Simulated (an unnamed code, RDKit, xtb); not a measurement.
**Isomers of C3H10GaNO, a sample narrowed down**

A sample of isomers of C3H10GaNO is drawn. Aim: find which of them has the lowest free energy at 298.15 K, then its properties. The sample is small against all isomers, and the most stable one of this formula need not be in it.

Plan: many cheap relaxations first (GFN2-xTB), then density-functional screening, relaxation at r2SCAN-D4/def2-SVP, vibrations (at GFN2-xTB) and a final energy. The numbers are computed, not measured.

1 further run of the same task is left out (set aside as unsound or not needed).

## 1. Possible bonding patterns

Isomers were taken from a list of plausible structures; this is a sample, not all of them. That gives 7 candidates.

```
label                      SMILES     spin
 c279    [NH3+][GaH2-][C@@H]1CCO1  singlet
 c414      [NH3+][GaH2-][CH]1COC1  singlet
 c434      C=[C](OC)[GaH2-][NH3+]  singlet
 c473        C=CC[O][GaH2-][NH3+]  singlet
 c517      [NH3+][GaH2-][CH2]CC=O  singlet
 c807             CC[O][GaH][NH]C  singlet
 c814  [NH3+][Ga@@H-]1[CH2]CC[O]1  singlet
```

Candidates are built by distance geometry, with a force field where one applies, in up to four conformers (letters a to d).

## 2. Search with GFN2-xTB

All 19 starts are relaxed the same way. One of them, c807a (taken from a list of plausible isomers, embedded by distance geometry and UFF), in full:

The input, start.xyz:

```xyz
16
c807a
C     -0.328537    -0.729892     1.881983
C      0.555614    -1.581321     0.999994
C     -0.238874     1.246060    -1.521634
Ga    -1.124877    -2.825973    -1.242611
N     -0.472388    -0.083157    -2.005466
O     -0.227994    -2.137627     0.000911
H     -0.823019     0.072105     1.294912
H     -1.130964    -1.363842     2.320984
H      0.267544    -0.278972     2.705874
H      0.984150    -2.375109     1.631954
H      1.353685    -0.944195     0.544934
H     -2.093606    -1.238768    -0.897159
H      0.439603    -0.392635    -2.474762
H      0.016750     1.937874    -2.374954
H     -1.114450     1.626161    -0.979200
H      0.581826     1.278353    -0.752924
```

The run is started by

```console
xtb start.xyz --gfn 2 --opt
```

The program printed, shortened:

```text
* xtb version 6.7.1
[...]
          :  # basis functions                  40          :
[...]
          :  # electrons                        36          :
[...]
          :  Hamiltonian                  GFN2-xTB          :
[...]
          :  net charge                          0          :
          :  unpaired electrons                  0          :
[...]
   *** convergence criteria satisfied after 21 iterations ***
[...]
   *** GEOMETRY OPTIMIZATION CONVERGED AFTER 48 ITERATIONS ***
[...]
   *** convergence criteria satisfied after 3 iterations ***
[...]
         ::                     SUMMARY                     ::
         :::::::::::::::::::::::::::::::::::::::::::::::::::::
         :: total energy             -19.770425768976 Eh    ::
         :: gradient norm              0.000632044432 Eh/a0 ::
         :: HOMO-LUMO gap              6.571543566833 eV    ::
         ::.................................................::
         :: SCC energy               -19.975001877115 Eh    ::
         :: -> isotropic ES            0.043906069410 Eh    ::
         :: -> anisotropic ES          0.006799878691 Eh    ::
         :: -> anisotropic XC          0.009451553029 Eh    ::
         :: -> dispersion             -0.008601475265 Eh    ::
         :: repulsion energy           0.204576108139 Eh    ::
         :: add. restraining           0.000000000000 Eh    ::
         :: total charge              -0.000000000000 e     ::
         :::::::::::::::::::::::::::::::::::::::::::::::::::::
[...]
        18        2.0000           -0.3658559              -9.9554 (HOMO)
        19                         -0.1243562              -3.3839 (LUMO)
[...]
     #   Z          covCN         q      C6AA      α(0)
     1   6          3.749    -0.108    22.628     6.784
     2   6          3.674     0.099    19.165     6.273
     3   6          3.680    -0.034    21.410     6.627
     4  31          0.844     0.193   324.769    46.096
     5   7          2.712    -0.287    27.408     7.775
     6   8          1.608    -0.444    21.756     6.295
     7   1          0.925     0.032     2.561     2.502
     8   1          0.925     0.041     2.431     2.438
     9   1          0.925     0.027     2.625     2.533
    10   1          0.923     0.011     2.880     2.654
    11   1          0.923     0.004     2.987     2.703
    12   1          0.860     0.173     1.254     1.754
    13   1          0.860     0.164     1.310     1.793
    14   1          0.925     0.051     2.308     2.376
[...]
     #   Z sym  total        # sym  WBO       # sym  WBO       # sym  WBO
 ---------------------------------------------------------------------------
     1   6      3.997 --     2      1.007     9      0.987     7      0.987
                             8      0.986
     2   6      3.976 --     1      1.007     6      0.993    11      0.971
                            10      0.971
     3   6      3.980 --     5      1.023    14      0.985    15      0.984
                            16      0.981
     4  31      1.502 --     6      1.153     5      0.247
     5   7      3.188 --     3      1.023    13      0.951    12      0.946
                             4      0.247
     6   8      2.202 --     4      1.153     2      0.993
     7   1      0.999 --     1      0.987
     8   1      0.998 --     1      0.986
     9   1      0.999 --     1      0.987
[...]
molecular dipole:
                 x           y           z       tot (Debye)
 q only:       -0.121       0.983      -0.747
   full:        0.174       1.127      -0.479       3.143
molecular quadrupole (traceless):
[...]
          | TOTAL ENERGY              -19.770425768976 Eh   |
          | GRADIENT NORM               0.000632044432 Eh/α |
          | HOMO-LUMO GAP               6.571543566833 eV   |
           -------------------------------------------------
[...]
```

## 3. What the search left

18 of the 19 relaxations converged; 1 ended on a minimum already found. 17 distinct structures remain:

```csv
label,start,SMILES after,spin,energy (kcal/mol),note
c807a,drawn,[CH3][CH2][O][Ga].[CH3][NH2] ‡,singlet,-28.2,fell apart
c807b,drawn,[CH3][CH2][O][Ga].[CH3][NH2] ‡,singlet,-27.8,fell apart
c807d,drawn,CC[O][GaH][NH]C,singlet,0.0,
c814a,drawn,[NH3+][Ga@@H-]1[CH2]CC[O]1,singlet,9.0,
c473a,drawn,C=CC[O][GaH2-][NH3+],singlet,17.4,
c473b,drawn,C=CC[O][GaH2-][NH3+],singlet,17.9,
c517a,drawn,[NH3+][GaH2-][CH2]CC=O,singlet,31.2,
c279b,drawn,[NH3][GaH2]1[CH]2[CH2][CH2][O]21 ‡,singlet,41.9,bonds changed
c279a,drawn,[NH3+][GaH2-][C@@H]1CCO1,singlet,42.3,
c517d,drawn,[NH3+][GaH2-][CH2]CC=O,singlet,44.3,
c414a,drawn,[NH3+][GaH2-][CH]1COC1,singlet,44.3,
c517b,drawn,[NH3+][GaH2-][CH2]CC=O,singlet,44.5,
c517c,drawn,[NH3+][GaH2-][CH2]CC=O,singlet,45.8,
c434c,drawn,C=[C](OC)[GaH2-][NH3+],singlet,46.5,
c434b,drawn,C=[C](OC)[GaH2-][NH3+],singlet,49.7,
c434a,drawn,C=[C](OC)[GaH2-][NH3+],singlet,49.9,
c414b,drawn,[NH3+][GaH2-][CH]1COC1,singlet,50.1,
```

‡ marks the bonded skeleton alone, with all bonds drawn single: no Lewis structure was assigned that passes a check against the bond lengths.

## 4. Single points on the low minima

A choice of the minima (the low ones first, few conformers of a pattern, up to a cap) and the lowest that fell apart get a single point at r2SCAN-D4/def2-SVP on the tight-binding geometry, and one at HF/STO-3G for comparison. The lowest singlets are also tried as triplets at the same geometry (label ending in t). The first, c807d:

The input, input.yaml:

```yaml
crystal:
  periodic: [false, false, false]
  atoms:
    - {symbol: C, position_ang: [-2.317820, -3.071923, -0.292166]}
    - {symbol: C, position_ang: [-3.110582, -2.103810, -1.160900]}
    - {symbol: C, position_ang: [1.239519, -1.137279, 0.082261]}
    - {symbol: Ga, position_ang: [-1.037692, 0.119839, -1.419612]}
    - {symbol: N, position_ang: [0.618250, -0.043354, -0.653761]}
    - {symbol: O, position_ang: [-2.392220, -0.929986, -1.456405]}
    - {symbol: H, position_ang: [-1.408158, -3.369994, -0.812736]}
    - {symbol: H, position_ang: [-2.912588, -3.956176, -0.075565]}
    - {symbol: H, position_ang: [-2.045925, -2.583658, 0.643344]}
    - {symbol: H, position_ang: [-3.378370, -2.591113, -2.107021]}
    - {symbol: H, position_ang: [-4.035550, -1.817485, -0.644359]}
    - {symbol: H, position_ang: [-1.430532, 1.377072, -2.174655]}
    - {symbol: H, position_ang: [1.266497, 0.722992, -0.790412]}
    - {symbol: H, position_ang: [0.512383, -1.943889, 0.195014]}
    - {symbol: H, position_ang: [1.554385, -0.818290, 1.082146]}
    - {symbol: H, position_ang: [2.114345, -1.535028, -0.444497]}
basis:
  gaussian:
    orbitals: def2-SVP
hamiltonian:
  xc: r2scan
  dispersion: d4
scf:
  lower_state_search: "off"
```

The run is started by

```console
dft run input.yaml --threads 4 --pin off --max-ram 7830MiB --events-out events.jsonl --progress --plain --runs-dir runs
```

The program printed, shortened:

```text
Warning: RAYON_NUM_THREADS=4 ignored (pool sized by the plan → 4); use --threads N
Functional definition: r2SCAN
  name "r2SCAN"
[...]
1724 factors; their error is unknown
[...]
mean field -59173.65971519 eV, -2174.5918851861 hartree, gradient 6.2e-6 eV, S^2 0.000000; 0 other end points of the search recorded, 0 dependent functions left out
reference -59173.65972891 eV, -2174.5918856903 hartree; 37, 37 occupied and 115, 115 virtual orbitals, 1724 factors
Total energy: -59173.74738635 eV, -2174.5951070419 hartree
Checks for a lower state left out: stability, starts, cluster_reference, orbital_swaps, neighbouring_geometries, increment
```

Wall time 2.2 s (4 threads of Arm Neoverse V2, shared host); peak memory 0.22 GiB.

Relative energies in kcal/mol, each column from its lowest structure that stays in one piece:

```
 label                          SMILES     spin  GFN2-xTB  HF/STO-3G  r2SCAN-D4/def2-SVP
 c814a      [NH3+][Ga@@H-]1[CH2]CC[O]1  singlet       9.0        0.0                 0.0
 c807a  [CH3][CH2][O][Ga].[CH3][NH2] ‡  singlet     -28.2       52.1                12.8
 c807d                 CC[O][GaH][NH]C  singlet       0.0        2.7                14.6
 c473a            C=CC[O][GaH2-][NH3+]  singlet      17.4       49.3                27.3
 c473b            C=CC[O][GaH2-][NH3+]  singlet      17.9       53.4                31.1
c807dt                 CC[O][GaH][NH]C  triplet         –          –               122.0
c473at            C=CC[O][GaH2-][NH3+]  triplet         –          –               125.5
c814at      [NH3+][Ga@@H-]1[CH2]CC[O]1  triplet         –          –               132.0
```

‡ marks the bonded skeleton alone, with all bonds drawn single: no Lewis structure was assigned that passes a check against the bond lengths.

## 5. Refinement at r2SCAN-D4/def2-SVP

3 candidates are relaxed at r2SCAN-D4/def2-SVP (chosen among the lowest in one piece). The first, c814a:

The input, input.yaml:

```yaml
basis:
  gaussian: {orbitals: def2-SVP}
crystal:
  periodic: [false, false, false]
  atoms:
    - {symbol: C, position_ang: [-0.586156, -1.431402, -1.379919]}
    - {symbol: C, position_ang: [-0.032707, -0.291468, -2.245797]}
    - {symbol: C, position_ang: [-0.701600, 1.043023, -1.854306]}
    - {symbol: Ga, position_ang: [-2.525695, -0.803989, -1.282985]}
    - {symbol: N, position_ang: [-3.189294, -0.364825, 0.815324]}
    - {symbol: O, position_ang: [-2.089801, 0.906224, -1.664464]}
    - {symbol: H, position_ang: [-3.672686, -1.065783, 1.371860]}
    - {symbol: H, position_ang: [-3.840685, 0.391814, 0.608441]}
    - {symbol: H, position_ang: [-2.431780, 0.031745, 1.368778]}
    - {symbol: H, position_ang: [-3.947392, -1.255478, -1.715258]}
    - {symbol: H, position_ang: [-0.120808, -1.410796, -0.386774]}
    - {symbol: H, position_ang: [-0.363344, -2.400772, -1.829420]}
    - {symbol: H, position_ang: [-0.283254, -0.489990, -3.292887]}
    - {symbol: H, position_ang: [1.052646, -0.189983, -2.161828]}
    - {symbol: H, position_ang: [-0.239762, 1.420197, -0.930957]}
    - {symbol: H, position_ang: [-0.525530, 1.785577, -2.643661]}
relax: {f_tol: 0.006}
hamiltonian: {xc: {name: r2SCAN}, dispersion: d4}
scf: {lower_state_search: off}
```

The run is started by

```console
dft run input.yaml --threads 4 --pin off --max-ram 7830MiB --events-out events.jsonl --progress --plain --runs-dir runs
```

The program printed:

```text
Warning: RAYON_NUM_THREADS=4 ignored (pool sized by the plan → 4); use --threads N
The last accepted step is kept in runs//last_step.txt (removed where the run ends without a failure and the disk answers)
[... 2 set-up lines as earlier in the session ...]
  parameter k0 = 0.174
  parameter k1 = 0.065
  parameter a1 = 4.9479
  exchange = r2scan_x(k0 = k0, k1 = k1, a1 = a1)
  correlation = r2scan_c
these checks for a lower state are left out or cut short: stability, starts, cluster_reference, orbital_swaps, neighbouring_geometries, increment
1724 factors; their error is unknown
mean field evaluation 1: about -59158.4720 eV, gradient 8.6e1 eV
mean field evaluation 2: about -59119.4158 eV, gradient 1.6e2 eV
mean field evaluation 4: about -59174.1126 eV, gradient 1.1e1 eV
mean field evaluation 8: about -59174.3710 eV, gradient 2.9e-1 eV
mean field evaluation 16: about -59174.2881 eV, gradient 8.7e-4 eV
mean field -59174.28812821 eV, -2174.6149789385 hartree, gradient 4.2e-6 eV, S^2 0.000000; 0 other end points of the search recorded, 0 dependent functions left out
the calculation of the forces begins
reference -59174.28814134 eV, -2174.6149794212 hartree; 37, 37 occupied and 115, 115 virtual orbitals, 1724 factors
relax step   1: F+E_penalty+E_count = -59174.38254517 eV  Δ(F+E_penalty+E_count) = +0.000e0 eV  max|allowed force component| = 8.267e-1 eV/Å  Δτ_max = 0.0000 Å  (19 SCF iters, accepted)
these checks for a lower state are left out or cut short: stability, starts, cluster_reference, orbital_swaps, neighbouring_geometries, increment
1724 factors; their error is unknown
mean field -59174.38070579 eV, -2174.6183811018 hartree, gradient 2.5e-6 eV, S^2 0.000000; 0 other end points of the search recorded, 0 dependent functions left out
the calculation of the forces begins
reference -59174.38071893 eV, -2174.6183815849 hartree; 37, 37 occupied and 115, 115 virtual orbitals, 1724 factors
relax step   2: F+E_penalty+E_count = -59174.47650680 eV  Δ(F+E_penalty+E_count) = -9.396e-2 eV  max|allowed force component| = 4.890e-1 eV/Å  Δτ_max = 0.1592 Å  (19 SCF iters, accepted)
these checks for a lower state are left out or cut short: stability, starts, cluster_reference, orbital_swaps, neighbouring_geometries, increment
1724 factors; their error is unknown
mean field evaluation 32: about -59174.4896 eV, gradient 1.0e-1 eV
mean field -59174.40978423 eV, -2174.6194497148 hartree, gradient 2.5e-6 eV, S^2 0.000000; 0 other end points of the search recorded, 0 dependent functions left out
the calculation of the forces begins
reference -59174.40979733 eV, -2174.6194501965 hartree; 37, 37 occupied and 115, 115 virtual orbitals, 1724 factors
relax step   3: F+E_penalty+E_count = -59174.50623603 eV  Δ(F+E_penalty+E_count) = -2.973e-2 eV  max|allowed force component| = 3.193e-1 eV/Å  Δτ_max = 0.1598 Å  (19 SCF iters, accepted)
[... from here on, the SCF cycles and remarks between the steps are left out ...]
relax step   4: F+E_penalty+E_count = -59174.51409912 eV  Δ(F+E_penalty+E_count) = -7.863e-3 eV  max|allowed force component| = 1.602e-1 eV/Å  Δτ_max = 0.0542 Å  (20 SCF iters, accepted)
relax step   5: F+E_penalty+E_count = -59174.51895735 eV  Δ(F+E_penalty+E_count) = -4.858e-3 eV  max|allowed force component| = 5.915e-2 eV/Å  Δτ_max = 0.0798 Å  (19 SCF iters, accepted)
relax step   6: F+E_penalty+E_count = -59174.52216602 eV  Δ(F+E_penalty+E_count) = -3.209e-3 eV  max|allowed force component| = 1.253e-1 eV/Å  Δτ_max = 0.1334 Å  (19 SCF iters, accepted)
relax step   7: F+E_penalty+E_count = -59174.52379613 eV  Δ(F+E_penalty+E_count) = -1.630e-3 eV  max|allowed force component| = 1.963e-1 eV/Å  Δτ_max = 0.0916 Å  (19 SCF iters, accepted)
relax step   8: F+E_penalty+E_count = -59174.52644736 eV  Δ(F+E_penalty+E_count) = -2.651e-3 eV  max|allowed force component| = 1.435e-1 eV/Å  Δτ_max = 0.0505 Å  (19 SCF iters, accepted)
relax step   9: F+E_penalty+E_count = -59174.52903101 eV  Δ(F+E_penalty+E_count) = -2.584e-3 eV  max|allowed force component| = 1.500e-1 eV/Å  Δτ_max = 0.0863 Å  (19 SCF iters, accepted)
relax step  10: F+E_penalty+E_count = -59174.52963578 eV  Δ(F+E_penalty+E_count) = -6.048e-4 eV  max|allowed force component| = 2.791e-1 eV/Å  Δτ_max = 0.0990 Å  (19 SCF iters, accepted)
relax step  11: F+E_penalty+E_count = -59174.52269453 eV  Δ(F+E_penalty+E_count) = +6.941e-3 eV  max|allowed force component| = 4.068e-1 eV/Å  Δτ_max = 0.2000 Å  (18 SCF iters, rejected (line search))
relax step  12: F+E_penalty+E_count = -59174.53389306 eV  Δ(F+E_penalty+E_count) = -4.257e-3 eV  max|allowed force component| = 2.557e-2 eV/Å  Δτ_max = 0.0525 Å  (19 SCF iters, accepted)
relax step  13: F+E_penalty+E_count = -59174.53439905 eV  Δ(F+E_penalty+E_count) = -5.060e-4 eV  max|allowed force component| = 4.693e-2 eV/Å  Δτ_max = 0.0451 Å  (19 SCF iters, accepted)
relax step  14: F+E_penalty+E_count = -59174.53468652 eV  Δ(F+E_penalty+E_count) = -2.875e-4 eV  max|allowed force component| = 8.331e-2 eV/Å  Δτ_max = 0.0512 Å  (19 SCF iters, accepted)
relax step  15: F+E_penalty+E_count = -59174.53502634 eV  Δ(F+E_penalty+E_count) = -3.398e-4 eV  max|allowed force component| = 2.210e-2 eV/Å  Δτ_max = 0.0051 Å  (21 SCF iters, accepted)
relax step  16: F+E_penalty+E_count = -59174.53513875 eV  Δ(F+E_penalty+E_count) = -1.124e-4 eV  max|allowed force component| = 3.473e-3 eV/Å  Δτ_max = 0.0132 Å  (20 SCF iters, accepted)
relax step  17: F+E_penalty+E_count = -59174.53517196 eV  Δ(F+E_penalty+E_count) = -3.321e-5 eV  max|allowed force component| = 6.019e-3 eV/Å  Δτ_max = 0.0171 Å  (20 SCF iters, accepted)
these checks for a lower state are left out or cut short: stability, starts, cluster_reference, orbital_swaps, neighbouring_geometries, increment
1724 factors; their error is unknown
mean field -59174.43778918 eV, -2174.6204788779 hartree, gradient 2.5e-6 eV, S^2 0.000000; 0 other end points of the search recorded, 0 dependent functions left out
the calculation of the forces begins
reference -59174.43780217 eV, -2174.6204793554 hartree; 37, 37 occupied and 115, 115 virtual orbitals, 1724 factors
relax step  18: F+E_penalty+E_count = -59174.53517894 eV  Δ(F+E_penalty+E_count) = -6.980e-6 eV  max|allowed force component| = 1.798e-3 eV/Å  Δτ_max = 0.0036 Å  (12 SCF iters, accepted)
Total energy: -59174.53519193 eV, -2174.6240583630 hartree
Atom 0 at    -0.650382    -1.432206    -1.367162 Å, force    -0.001798    -0.000081     0.000371 eV/Å
Atom 1 at    -0.096645    -0.234847    -2.162206 Å, force     0.001403    -0.000065    -0.001554 eV/Å
Atom 2 at    -0.877043     1.040929    -1.796132 Å, force     0.001281     0.001617     0.000282 eV/Å
Atom 3 at    -2.579327    -0.949408    -1.332532 Å, force    -0.001419    -0.000481     0.000465 eV/Å
Atom 4 at    -2.971080    -0.308186     0.687647 Å, force     0.001273     0.000340     0.001631 eV/Å
Atom 5 at    -2.262678     0.814945    -1.819669 Å, force    -0.000871    -0.000599     0.000355 eV/Å
Atom 6 at    -3.864693    -0.567892     1.106603 Å, force     0.001117     0.000558    -0.000648 eV/Å
Atom 7 at    -2.981772     0.700435     0.502733 Å, force    -0.000502    -0.001257     0.000279 eV/Å
Atom 8 at    -2.232556    -0.494441     1.367593 Å, force    -0.001111     0.000460    -0.000542 eV/Å
Atom 9 at    -3.949607    -1.588610    -1.715928 Å, force     0.000435     0.000047    -0.000721 eV/Å
Atom 10 at    -0.234675    -1.448179    -0.341131 Å, force     0.000301    -0.000208     0.000208 eV/Å
Atom 11 at    -0.396131    -2.398060    -1.829775 Å, force     0.000281     0.000442    -0.000088 eV/Å
Atom 12 at    -0.238627    -0.421305    -3.243041 Å, force     0.000275     0.000067     0.000315 eV/Å
Atom 13 at     0.987733    -0.079096    -2.005826 Å, force    -0.000343     0.000168     0.000279 eV/Å
Atom 14 at    -0.537405     1.378098    -0.782904 Å, force    -0.000627    -0.000550    -0.000200 eV/Å
Atom 15 at    -0.612961     1.861916    -2.492123 Å, force     0.000306    -0.000460    -0.000432 eV/Å
Dipole moment:    -0.111684    -0.103015     1.026900 e Å
Checks for a lower state left out: stability, starts, cluster_reference, orbital_swaps, neighbouring_geometries, increment
```

Wall time 48 s (4 threads of Arm Neoverse V2, shared host); peak memory 0.24 GiB.

Energy change by step (eV): 0.0000, -0.0940, -0.1237, -0.1316, -0.1364, -0.1396, -0.1413, -0.1439, -0.1465, -0.1471, -0.1401, -0.1513, -0.1519, -0.1521, -0.1525, -0.1526, -0.1526, -0.1526.

After the run. Bond lengths: C1–C2 1.540 Å, C2–C3 1.540 Å, C1–Ga4 1.989 Å, Ga4–N5 2.155 Å, C3–O6 1.404 Å, Ga4–O6 1.858 Å, N5–H7 1.021 Å, N5–H8 1.025 Å, N5–H9 1.021 Å, Ga4–H10 1.560 Å, C1–H11 1.107 Å, C1–H12 1.101 Å, C2–H13 1.106 Å, C2–H14 1.107 Å, C3–H15 1.121 Å, C3–H16 1.108 Å. Some angles: C1–C2–C3 109.8°, C2–C1–Ga4 99.7°, C2–C3–O6 111.3°, C1–Ga4–N5 105.4°, C1–Ga4–O6 93.5°, N5–Ga4–O6 89.7°, C3–O6–Ga4 108.5°, C1–C2–H13 109.1°, C1–C2–H14 112.9°, C3–C2–H13 107.9°.

[end of part 1 of 2]
